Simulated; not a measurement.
**Y2Te: one candidate of a structure search**

The task: take a trial cell of Y2Te to zero force and stress.

Computed with an electronic-structure code (DFT PBE, scalar-relativistic, plane waves, PAW, unless a step's input says otherwise).

## Step 1: The starting structure

Symmetry: P6/mmm, No. 191, hexagonal system. The conventional cell has a = 5.695 Å, b = 5.695 Å, c = 3.491 Å, α = 90.00°, β = 90.00°, γ = 120.00°. Around Y (site symmetry -6m2) lie 5 Y at 3.29 to 3.49 Å and 6 Te at 3.72 Å. Te (site symmetry 6/mmm) has 2 Te at 3.49 Å and 12 Y at 3.72 Å as nearest neighbours.

Structure file:

```cif
data_structure
_symmetry_space_group_name_H-M 'P 1'
_symmetry_Int_Tables_number 1
_cell_length_a 5.6948
_cell_length_b 5.6948
_cell_length_c 3.4909
_cell_angle_alpha 90.000
_cell_angle_beta 90.000
_cell_angle_gamma 120.000
_cell_volume 98.04
loop_
_atom_site_label
_atom_site_type_symbol
_atom_site_fract_x
_atom_site_fract_y
_atom_site_fract_z
_atom_site_occupancy
Y1 Y 0.33333 0.66667 0.50000 1
Y2 Y 0.66667 0.33333 0.50000 1
Te1 Te 0.00000 0.00000 0.00000 1
```

A structure generator made this guess: ordered superstructure of omega (P6/mmm, No. 191). The dimensions are guesses.

## Step 2: A first look at the guess

The input, input.yaml:

```yaml
crystal:
  lattice:
    - [5.69479322, 0.0, 0.0]
    - [-2.84739661, 4.9318356, 0.0]
    - [0.0, 0.0, 3.49090824]
  atoms:
    - { symbol: "Y", position: [0.33333333, 0.66666667, 0.5] }
    - { symbol: "Y", position: [0.66666667, 0.33333333, 0.5] }
    - { symbol: Te, position: [0.0, 0.0, 0.0] }
basis:
  ecutwfc: 420
kpoints:
  mp_grid: { grid: [6, 6, 6] }
hamiltonian:
  xc: pbe
scf:
  occupations: { method: gaussian, width: 0.1 }
  lower_state_search: "off"
output:
  forces: true
  stress: true
  eigenvalues: true
```

Command:

```bash
> dft run input.yaml --threads 1 --pin off --max-ram 2048MiB --backend cpu --events-out ev --progress --plain --runs-dir out
```

Standard output, shortened:

```text
[...]
SCF converged after 7 iterations
Free energy (F): -14677.152951 eV
[...]
E sigma→0 (E₀):  -14677.133970 eV
Entropy (-TS):   -0.037961 eV (-12.654 meV/atom)
Fermi energy:    9.854468 eV
[...]
--- Forces (eV/Å), atoms counted from 1 ---
  atom   1  Y     -0.00000000    -0.00000000     0.00000000
  atom   2  Y      0.00000000     0.00000000     0.00000000
  atom   3  Te    -0.00000000     0.00000000     0.00000000
[...]
--- Stress (GPa, compression-positive) ---
       -2.952059       0.000000       0.000000
        0.000000      -2.952059       0.000000
        0.000000       0.000000      -5.665482
  P = ⅓ Tr σ = -3.8565 GPa (-38.565 kbar)
--- Band table (eV; the first three rows and the last of 28) ---
  k-point 0: bands = ["-33.4325", "-33.3411", "-27.7159", "-27.6983", "-27.6983", "-27.6776", "-27.6776", "-13.6252", "-13.6252", "-13.2151", "-13.2011", "-13.2011", "-13.1224", "-2.2218", "6.0470", "6.0470", "7.3022", "9.5917", "9.7939", "10.1549", "10.1549", "10.3077", "12.3261"]
[...]
```

It took 5.6 s on 1 thread of Intel Xeon Platinum 8259CL at 2.50GHz (Skylake/Cascade Lake), shared host; peak memory 0.44 GiB.

From the probe: pressure -3.9 GPa, largest force 0.00 eV/Å, gap on this mesh none (metal). The coarse relaxation is skipped.

## Step 3: Relaxation on the finer mesh

input.yaml, as its differences from that of step 2:

```diff
@@ -12,3 +12,3 @@
 kpoints:
-  mp_grid: { grid: [6, 6, 6] }
+  mp_grid: { grid: [9, 9, 14] }
 hamiltonian:
@@ -17,3 +17,2 @@
   occupations: { method: gaussian, width: 0.1 }
-  lower_state_search: "off"
 output:
@@ -22 +21,6 @@
   eigenvalues: true
+relax:
+  adjacent_minimum: "off"
+  f_tol: 0.01
+  max_steps: 80
+  cell: { stress_tol: 0.05 }
```

Command:

```bash
> dft run input.yaml --threads 1 --pin off --max-ram 2048MiB --backend cpu --events-out ev --progress --plain --runs-dir out
```

Standard output:

```text
Warning: RAYON_NUM_THREADS=1 ignored (pool sized by the plan → 1); use --threads N
Engine: dft, x86_64-unknown-linux-gnu
Pseudopotentials: kind: paw
Pseudopotential: Y, paw, valence charge 11, recommended cutoff 420 eV (normal), Y.paw
Pseudopotential: Te, paw, valence charge 16, recommended cutoff 420 eV (normal), Te.paw
Functional definition: PBE
  parameter kappa = 0.804
  parameter beta = 0.06672455060314922
  exchange = pbe_x(kappa = kappa, mu = beta*pi^2/3)
  correlation = pbe_c(beta = beta)
Crystal: 3 atoms, lattice volume = 98.045 Å³
Basis set: ecut = 420 eV, 1895 PW (Γ), exchange–correlation on 80×80×48 points (8 copies of the dense FFT grid, shifted against one another)
Bands: 23, of which v1, the nominal top of the filled ones, is band 19 counted from 1 (18 counted from 0)
Symmetry: 24 space group operations
Space group: P6/mmm (ITA 191), of the structure as read, at distance tolerance 4.6e-5 Å
k-points: 96 of 1134
Non-local potential: Y, projectors of the file, l = 0: 3, l = 1: 2, l = 2: 2, l = 3: 1
Non-local potential: Te, projectors of the file, l = 0: 2, l = 1: 2, l = 2: 2, l = 3: 2
PAW form: soft (Blöchl's): semilocal exchange-correlation on the pseudo side does not see the compensation charge
PAW one-centre angular grid: Y, 590 points (default); XC on 64 Gauss nodes
PAW one-centre angular grid: Te, 590 points (default); XC on 64 Gauss nodes
Initial density: superposition of atomic densities (neutral atoms: chi_scale 0, normalization atom), corrected by the library's trained network
Initial wavefunctions: pseudopotential atomic-orbital guess
Functional: x = pbe(κ = 0.804, μ = 0.2195149727645171), c = pbe(β = 0.06672455060314922)
SCF iter   1: F=—  HF=-14677.144902 eV  |F-HF|=—  |Δ(HF+E_count)|=         —  Δρ=3.27e-3  dr2=2.01e-2  ethr=1.77e-3  ⟨swp⟩=6.0  Hψ=9452  notcnv=0
preconditioner: auto → Kerker (q_TF=auto, 2.330 Å⁻¹)  [metal: Δε(μ)=0.009 eV  Ē_g=4.593 eV  σ=0.100 eV  W_gap=0.05  n_scr=26 (ndim 8)  ℏωp=13.0 eV  f_vac=0.000  D(μ)=6.46/eV (n_scr^D=68)]
SCF iter   2: F=—  HF=-14677.142931 eV  |F-HF|=—  |Δ(HF+E_count)|=   1.97e-3  Δρ=2.03e-3  dr2=6.88e-3  ethr=5.30e-5  ⟨swp⟩=1.8  Hψ=3426  notcnv=0
SCF iter   3: F=—  HF=-14677.142875 eV  |F-HF|=—  |Δ(HF+E_count)|=   5.56e-5  Δρ=4.71e-4  dr2=3.37e-4  ethr=1.81e-5  ⟨swp⟩=2.0  Hψ=2594  notcnv=0
SCF iter   4: F=—  HF=-14677.142859 eV  |F-HF|=—  |Δ(HF+E_count)|=   1.65e-5  Δρ=1.09e-4  dr2=1.05e-5  ethr=8.88e-7  ⟨swp⟩=2.0  Hψ=3156  notcnv=0
SCF iter   5: F=—  HF=-14677.142843 eV  |F-HF|=—  |Δ(HF+E_count)|=   1.55e-5  Δρ=3.58e-5  dr2=1.50e-6  ethr=2.75e-8  ⟨swp⟩=2.5  Hψ=3492  notcnv=0
SCF iter   6: F=-14677.142843 eV  HF=-14677.142843 eV  |F-HF|=2.02e-8  |Δ(HF+E_count)|=   2.52e-7  Δρ=6.59e-6  dr2=5.98e-8  ethr=2.63e-10  ⟨swp⟩=5.1  Hψ=11003  notcnv=0
SCF 1 converged in 6 iterations: F = -14677.142843 eV  dr2 = 5.98e-8
relax step   1: F+E_penalty+E_count = -14677.14284334 eV  Δ(F+E_penalty+E_count) = +0.000e0 eV  max|allowed force component| = 2.930e-17 eV/Å  Δτ_max = 0.0000 Å  P = -3.613 GPa  Ω = 98.045 Å³  (6 SCF iters, dr2 threshold 1.00e-7 eV, accepted)
Crystal: 3 atoms, lattice volume = 88.876 Å³
Basis set: ecut = 420 eV, 1757 PW (Γ), exchange–correlation on 80×80×48 points (8 copies of the dense FFT grid, shifted against one another)
Initial density: handed on by an earlier stage of this run
Initial wavefunctions: those handed on with the density
iter 1 solved again at ethr=1.18e-3 eV; its pass at ethr=3.10e-3 eV (dr2=4.49e-1 eV) is discarded
SCF iter   1: F=—  HF=-14677.371513 eV  |F-HF|=—  |Δ(HF+E_count)|=         —  Δρ=1.07e-2  dr2=4.50e-1  ethr=1.18e-3  ⟨swp⟩=1.0  Hψ=12814  notcnv=0
preconditioner: auto → Kerker (q_TF=auto, 2.368 Å⁻¹)  [metal: Δε(μ)=0.020 eV  Ē_g=4.744 eV  σ=0.100 eV  W_gap=0.11  n_scr=26 (ndim 8)  ℏωp=13.6 eV  f_vac=0.000  D(μ)=4.92/eV (n_scr^D=44)]
SCF iter   2: F=—  HF=-14677.296183 eV  |F-HF|=—  |Δ(HF+E_count)|=   7.53e-2  Δρ=4.97e-3  dr2=1.03e-1  ethr=1.18e-3  ⟨swp⟩=2.1  Hψ=2693  notcnv=0
SCF iter   3: F=—  HF=-14677.276177 eV  |F-HF|=—  |Δ(HF+E_count)|=   2.00e-2  Δρ=1.38e-3  dr2=1.38e-3  ethr=2.71e-4  ⟨swp⟩=2.0  Hψ=2849  notcnv=0
SCF iter   4: F=—  HF=-14677.276239 eV  |F-HF|=—  |Δ(HF+E_count)|=   6.18e-5  Δρ=4.25e-4  dr2=2.51e-4  ethr=3.63e-6  ⟨swp⟩=1.5  Hψ=2952  notcnv=0
SCF iter   5: F=—  HF=-14677.276219 eV  |F-HF|=—  |Δ(HF+E_count)|=   2.01e-5  Δρ=9.76e-5  dr2=2.28e-5  ethr=6.61e-7  ⟨swp⟩=2.7  Hψ=3652  notcnv=0
SCF iter   6: F=—  HF=-14677.276216 eV  |F-HF|=—  |Δ(HF+E_count)|=   2.85e-6  Δρ=3.41e-5  dr2=3.17e-6  ethr=5.99e-8  ⟨swp⟩=2.0  Hψ=2722  notcnv=0
SCF iter   7: F=-14677.276215 eV  HF=-14677.276215 eV  |F-HF|=6.20e-8  |Δ(HF+E_count)|=   5.32e-7  Δρ=7.06e-6  dr2=9.76e-8  ethr=7.89e-10  ⟨swp⟩=4.5  Hψ=10419  notcnv=0
SCF 2 converged in 7 iterations: F = -14677.276215 eV  dr2 = 9.76e-8
relax step   2: F+E_penalty+E_count = -14677.27621535 eV  Δ(F+E_penalty+E_count) = -1.334e-1 eV  max|allowed force component| = 5.474e-17 eV/Å  Δτ_max = 0.0000 Å  P = -0.845 GPa  Ω = 88.876 Å³  energy of the carried Pulay correction = +6.355e-4 eV  (7 SCF iters, dr2 threshold 3.00e-7 eV, accepted)
Crystal: 3 atoms, lattice volume = 86.180 Å³
Basis set: ecut = 420 eV, 1697 PW (Γ), exchange–correlation on 80×80×48 points (8 copies of the dense FFT grid, shifted against one another)
iter 1 solved again at ethr=7.37e-5 eV; its pass at ethr=3.10e-3 eV (dr2=2.80e-2 eV) is discarded
SCF iter   1: F=—  HF=-14677.293184 eV  |F-HF|=—  |Δ(HF+E_count)|=         —  Δρ=3.13e-3  dr2=2.83e-2  ethr=7.37e-5  ⟨swp⟩=1.0  Hψ=13351  notcnv=0
preconditioner: auto → Kerker (q_TF=auto, 2.380 Å⁻¹)  [metal: Δε(μ)=0.007 eV  Ē_g=4.970 eV  σ=0.100 eV  W_gap=0.04  n_scr=26 (ndim 8)  ℏωp=13.9 eV  f_vac=0.000  D(μ)=4.85/eV (n_scr^D=44)]
SCF iter   2: F=—  HF=-14677.288233 eV  |F-HF|=—  |Δ(HF+E_count)|=   4.95e-3  Δρ=1.40e-3  dr2=5.05e-3  ethr=7.37e-5  ⟨swp⟩=1.8  Hψ=2352  notcnv=0
SCF iter   3: F=—  HF=-14677.287146 eV  |F-HF|=—  |Δ(HF+E_count)|=   1.09e-3  Δρ=3.37e-4  dr2=1.04e-4  ethr=1.33e-5  ⟨swp⟩=2.0  Hψ=2682  notcnv=0
SCF iter   4: F=—  HF=-14677.287135 eV  |F-HF|=—  |Δ(HF+E_count)|=   1.13e-5  Δρ=1.09e-4  dr2=9.72e-6  ethr=2.74e-7  ⟨swp⟩=2.0  Hψ=2719  notcnv=0
SCF iter   5: F=—  HF=-14677.287136 eV  |F-HF|=—  |Δ(HF+E_count)|=   4.86e-7  Δρ=1.96e-5  dr2=4.11e-7  ethr=2.56e-8  ⟨swp⟩=2.3  Hψ=3040  notcnv=0
SCF iter   6: F=-14677.287136 eV  HF=-14677.287136 eV  |F-HF|=1.48e-9  |Δ(HF+E_count)|=  3.82e-10  Δρ=4.30e-6  dr2=1.41e-8  ethr=7.89e-10  ⟨swp⟩=6.5  Hψ=9723  notcnv=0
SCF 3 converged in 6 iterations: F = -14677.287136 eV  dr2 = 1.41e-8
relax step   3: F+E_penalty+E_count = -14677.28713550 eV  Δ(F+E_penalty+E_count) = -1.092e-2 eV  max|allowed force component| = 7.710e-19 eV/Å  Δτ_max = 0.0000 Å  P = +0.150 GPa  Ω = 86.180 Å³  energy of the carried Pulay correction = +8.413e-4 eV  (6 SCF iters, dr2 threshold 3.00e-7 eV, accepted)
Crystal: 3 atoms, lattice volume = 86.228 Å³
iter 1 solved again at ethr=5.46e-6 eV; its pass at ethr=3.10e-3 eV (dr2=2.07e-3 eV) is discarded
SCF iter   1: F=—  HF=-14677.288920 eV  |F-HF|=—  |Δ(HF+E_count)|=         —  Δρ=1.01e-3  dr2=2.33e-3  ethr=5.46e-6  ⟨swp⟩=1.9  Hψ=12711  notcnv=0
preconditioner: auto → Kerker (q_TF=auto, 2.380 Å⁻¹)  [metal: Δε(μ)=0.005 eV  Ē_g=5.017 eV  σ=0.100 eV  W_gap=0.03  n_scr=26 (ndim 8)  ℏωp=13.9 eV  f_vac=0.000  D(μ)=5.01/eV (n_scr^D=44)]
SCF iter   2: F=—  HF=-14677.288535 eV  |F-HF|=—  |Δ(HF+E_count)|=   3.85e-4  Δρ=5.98e-4  dr2=8.38e-4  ethr=5.46e-6  ⟨swp⟩=1.1  Hψ=2213  notcnv=0
SCF iter   3: F=—  HF=-14677.288301 eV  |F-HF|=—  |Δ(HF+E_count)|=   2.34e-4  Δρ=1.06e-4  dr2=1.81e-5  ethr=2.21e-6  ⟨swp⟩=2.0  Hψ=2660  notcnv=0
SCF iter   4: F=—  HF=-14677.288287 eV  |F-HF|=—  |Δ(HF+E_count)|=   1.38e-5  Δρ=3.60e-5  dr2=1.36e-6  ethr=4.75e-8  ⟨swp⟩=2.0  Hψ=3351  notcnv=0
SCF iter   5: F=-14677.288287 eV  HF=-14677.288287 eV  |F-HF|=2.65e-8  |Δ(HF+E_count)|=   8.84e-8  Δρ=8.03e-6  dr2=6.51e-8  ethr=7.89e-10  ⟨swp⟩=7.0  Hψ=10310  notcnv=0
SCF 4 converged in 5 iterations: F = -14677.288287 eV  dr2 = 6.51e-8
relax step   4: F+E_penalty+E_count = -14677.28828708 eV  Δ(F+E_penalty+E_count) = -1.152e-3 eV  max|allowed force component| = 6.476e-17 eV/Å  Δτ_max = 0.0000 Å  P = +0.052 GPa  Ω = 86.228 Å³  energy of the carried Pulay correction = +8.377e-4 eV  (5 SCF iters, dr2 threshold 3.00e-7 eV, accepted)
Crystal: 3 atoms, lattice volume = 86.362 Å³
iter 1 solved again at ethr=1.96e-7 eV; its pass at ethr=3.10e-3 eV (dr2=7.44e-5 eV) is discarded
SCF iter   1: F=—  HF=-14677.288325 eV  |F-HF|=—  |Δ(HF+E_count)|=         —  Δρ=1.58e-4  dr2=7.96e-5  ethr=1.96e-7  ⟨swp⟩=2.2  Hψ=12130  notcnv=0
preconditioner: auto → Kerker (q_TF=auto, 2.379 Å⁻¹)  [metal: Δε(μ)=0.010 eV  Ē_g=5.018 eV  σ=0.100 eV  W_gap=0.06  n_scr=26 (ndim 8)  ℏωp=13.8 eV  f_vac=0.000  D(μ)=4.98/eV (n_scr^D=44)]
SCF iter   2: F=—  HF=-14677.288302 eV  |F-HF|=—  |Δ(HF+E_count)|=   2.27e-5  Δρ=6.95e-5  dr2=1.49e-5  ethr=1.96e-7  ⟨swp⟩=2.0  Hψ=2451  notcnv=0
SCF iter   3: F=—  HF=-14677.288299 eV  |F-HF|=—  |Δ(HF+E_count)|=   2.91e-6  Δρ=1.77e-5  dr2=3.76e-7  ethr=3.93e-8  ⟨swp⟩=2.0  Hψ=2641  notcnv=0
SCF iter   4: F=—  HF=-14677.288298 eV  |F-HF|=—  |Δ(HF+E_count)|=   1.54e-6  Δρ=7.06e-6  dr2=2.99e-8  ethr=9.90e-10  ⟨swp⟩=2.3  Hψ=3279  notcnv=0
SCF iter   5: F=-14677.288298 eV  HF=-14677.288298 eV  |F-HF|=5.46e-11  |Δ(HF+E_count)|=   5.07e-9  Δρ=1.17e-6  dr2=1.19e-9  ethr=2.00e-11  ⟨swp⟩=5.3  Hψ=8416  notcnv=0
SCF 5 converged in 5 iterations: F = -14677.288298 eV  dr2 = 1.19e-9
relax step   5: F+E_penalty+E_count = -14677.28829764 eV  Δ(F+E_penalty+E_count) = -1.056e-5 eV  max|allowed force component| = 5.281e-17 eV/Å  Δτ_max = 0.0000 Å  P = -0.004 GPa  Ω = 86.362 Å³  energy of the carried Pulay correction = +8.272e-4 eV  (5 SCF iters, dr2 threshold 7.60e-9 eV, accepted)
Initial wavefunctions: pseudopotential atomic-orbital guess (no wavefunctions were taken with the density)
iter 1 solved again at ethr=1.01e-7 eV; its pass at ethr=3.10e-3 eV (dr2=3.83e-5 eV) is discarded
SCF iter   1: F=—  HF=-14677.287527 eV  |F-HF|=—  |Δ(HF+E_count)|=         —  Δρ=6.86e-5  dr2=5.38e-7  ethr=1.01e-7  ⟨swp⟩=3.9  Hψ=16895  notcnv=0
preconditioner: auto → Kerker (q_TF=auto, 2.379 Å⁻¹)  [metal: Δε(μ)=0.010 eV  Ē_g=5.015 eV  σ=0.100 eV  W_gap=0.06  n_scr=26 (ndim 8)  ℏωp=13.8 eV  f_vac=0.000  D(μ)=4.96/eV (n_scr^D=44)]
SCF iter   2: F=—  HF=-14677.287519 eV  |F-HF|=—  |Δ(HF+E_count)|=   7.89e-6  Δρ=3.49e-5  dr2=1.66e-7  ethr=1.42e-9  ⟨swp⟩=2.0  Hψ=3715  notcnv=0
SCF iter   3: F=—  HF=-14677.287519 eV  |F-HF|=—  |Δ(HF+E_count)|=   3.07e-7  Δρ=7.77e-6  dr2=1.29e-8  ethr=4.36e-10  ⟨swp⟩=2.0  Hψ=3661  notcnv=0
SCF iter   4: F=—  HF=-14677.287519 eV  |F-HF|=—  |Δ(HF+E_count)|=   1.25e-8  Δρ=9.57e-7  dr2=6.87e-10  ethr=3.41e-11  ⟨swp⟩=2.0  Hψ=2664  notcnv=0
SCF iter   5: F=-14677.287519 eV  HF=-14677.287519 eV  |F-HF|=0.00e0  |Δ(HF+E_count)|=  1.96e-10  Δρ=9.65e-8  dr2=7.69e-12  ethr=1.00e-12  ⟨swp⟩=5.7  Hψ=12489  notcnv=0
SCF 6 converged in 5 iterations: F = -14677.287519 eV  dr2 = 7.69e-12
relax step   6: F+E_penalty+E_count = -14677.28751894 eV  Δ(F+E_penalty+E_count) = +7.787e-4 eV  max|allowed force component| = 3.971e-17 eV/Å  Δτ_max = 0.0000 Å  P = -0.007 GPa  Ω = 86.362 Å³  stress off target by 6.96e-3 GPa  SCF on the basis re-selected at this cell (its energy is not comparable with the rows above)  (5 SCF iters)
basis re-selected at this cell: Δ(F+E_penalty+E_count) = +7.787e-4 eV, ΔP = -0.003 GPa vs the last step (what re-selecting the basis moved, of the pressure what is left beyond the Pulay correction that the steps carried, after the strain that the cell walked since its last selection, with what the two solves' SCF thresholds leave and, on support functions, any second-order correction that the steps lacked; it is no measure of the basis error at this ecutwfc). This SCF's stress stands 6.96e-3 GPa from its target on what of the cell is left free (relax.cell.stress_tol is 5.00e-2 GPa) and its largest allowed force component is 3.97e-17 eV/Å (relax.f_tol is 1.00e-2 eV/Å): within both
SCF converged after 5 iterations
Free energy (F): -14677.287519 eV
Harris-Foulkes:  -14677.287519 eV  (|F-HF|=0.00e0)
Internal energy: -14677.262696 eV  (E = F + TS)
E sigma→0 (E₀):  -14677.275107 eV
Entropy (-TS):   -0.024823 eV (-8.274 meV/atom)
Fermi energy:    11.514462 eV
--- Per-component energies (eV) ---
  E_band       = -433.831692
  E_kinetic    = 793.683908
  E_local      = -2287.040716  (includes V_loc(G=0)·N_el)
  E_nonlocal   = -209.083225
  E_hartree    = 1129.526089
  E_xc         = -471.682651
  E_vxc        = -503.436934  (∫ρ·V_xc dr)
  E_paw        = -10313.488751  (= ΣΔE_a)
  E_vpaw       = -487.006675  (= ΣTr[D̂ρ^β])
  E_aug_tail   = -0.000180  (compensation charges beyond the density's cutoff)
  E_ewald      = -3319.177171
  E_smearing   = -0.024823  (= −TS)
  E_closure    = 0.000000  (closes the sum)
  Σ components = -14677.287519   (vs F -14677.287519, Δ=0.00e0)
--- Forces (eV/Å), atoms counted from 1 ---
  atom   1  Y      0.00000000     0.00000000    -0.00000000
  atom   2  Y     -0.00000000    -0.00000000     0.00000000
  atom   3  Te    -0.00000000     0.00000000     0.00000000
  max |Σ_I F_I| component: 5.78e-18 eV/Å
--- Stress (GPa, compression-positive) ---
       -0.006964       0.000000       0.000000
        0.000000      -0.006964      -0.000000
        0.000000      -0.000000      -0.006198
  P = ⅓ Tr σ = -0.0067 GPa (-0.067 kbar)
--- Band table (eV; the first three rows and the last of 96) ---
  k-point 0: bands = ["-31.5265", "-31.3648", "-26.0761", "-26.0632", "-26.0632", "-26.0591", "-26.0591", "-11.8622", "-11.8622", "-11.2559", "-11.2180", "-11.2180", "-11.1042", "-0.9398", "7.3727", "7.3727", "9.1790", "11.2555", "11.6269", "12.0274", "12.0274", "12.1551", "14.0830"]
  k-point 1: bands = ["-31.5243", "-31.3628", "-26.0746", "-26.0631", "-26.0631", "-26.0595", "-26.0595", "-11.8590", "-11.8590", "-11.2830", "-11.2155", "-11.2155", "-11.1277", "-0.8851", "7.4193", "7.4193", "9.2986", "10.8022", "11.7869", "11.9520", "11.9520", "12.2802", "13.8326"]
  k-point 2: bands = ["-31.5183", "-31.3572", "-26.0703", "-26.0630", "-26.0630", "-26.0606", "-26.0606", "-11.8499", "-11.8499", "-11.3582", "-11.2086", "-11.2086", "-11.1929", "-0.7249", "7.5561", "7.5561", "9.5377", "9.9462", "11.7136", "11.7136", "12.2586", "12.4805", "13.4991"]
  k-point 95: bands = ["-31.4042", "-31.4042", "-26.0671", "-26.0671", "-26.0624", "-26.0624", "-26.0454", "-11.8831", "-11.6671", "-11.6671", "-11.4864", "-11.4864", "-11.0754", "0.5311", "6.2308", "7.9807", "7.9807", "10.8234", "11.4560", "11.4560", "12.2405", "13.4290", "13.4290"]
--- Relaxed structure (5 steps of the walk, 5 accepted, 1 SCFs on fresh bases) ---
  F+E_penalty+E_count = -14677.28751894 eV   max|allowed force component| = 3.971e-17 eV/Å   (the final SCF, on the basis selected at the relaxed cell)
  cell:  # Å, volume = 86.3623 Å³
    - [5.421983965807012, 0.0, 0.0]
    - [-2.710991982903506, 4.695575853300769, 0.0]
    - [0.0, 0.0, 3.3921660926141946]
  atoms:
    - { symbol: Y, position: [0.3333333333333333, 0.6666666666666666, 0.5] }
    - { symbol: Y, position: [0.6666666666666666, 0.3333333333333333, 0.5] }
    - { symbol: Te, position: [6.721167395470084e-35, -1.7762770409861335e-35, 0.0] }
```

Run time: 75 s. Hardware: 1 thread of Intel Xeon Platinum 8259CL at 2.50GHz (Skylake/Cascade Lake), shared host; peak memory 0.55 GiB.

The steps of the relaxation:

| step | energy from step 1 (eV/cell) | largest force component (eV/Å) | pressure (GPa) | volume (Å³) |
| --- | --- | --- | --- | --- |
| 1 | 0.0000 | 0.0000 | -3.61 | 98.04 |
| 2 | -0.1334 | 0.0000 | -0.85 | 88.88 |
| 3 | -0.1443 | 0.0000 | 0.15 | 86.18 |
| 4 | -0.1454 | 0.0000 | 0.05 | 86.23 |
| 5 | -0.1455 | 0.0000 | 0.00 | 86.36 |
| 6 | -0.1447 | 0.0000 | -0.01 | 86.36 |

Step 1 is the start. Step 6 repeats the geometry before it on a plane-wave basis chosen anew for that cell, so its energy need not be comparable with the rows above.

|  | before | after | change |
| --- | --- | --- | --- |
| a (Å) | 5.695 | 5.422 | -4.8 % |
| b (Å) | 5.695 | 5.422 | -4.8 % |
| c (Å) | 3.491 | 3.392 | -2.8 % |
| volume (Å³/atom) | 32.68 | 28.79 | -11.9 % |
| shortest distance (Å) | 3.288 | 3.130 | -4.8 % |
| space group (0.01 Å) | P6/mmm | P6/mmm | same |

The run keeps the 24 symmetry operations of the start, so it could not have lowered the symmetry.

[end of part 1 of 2]
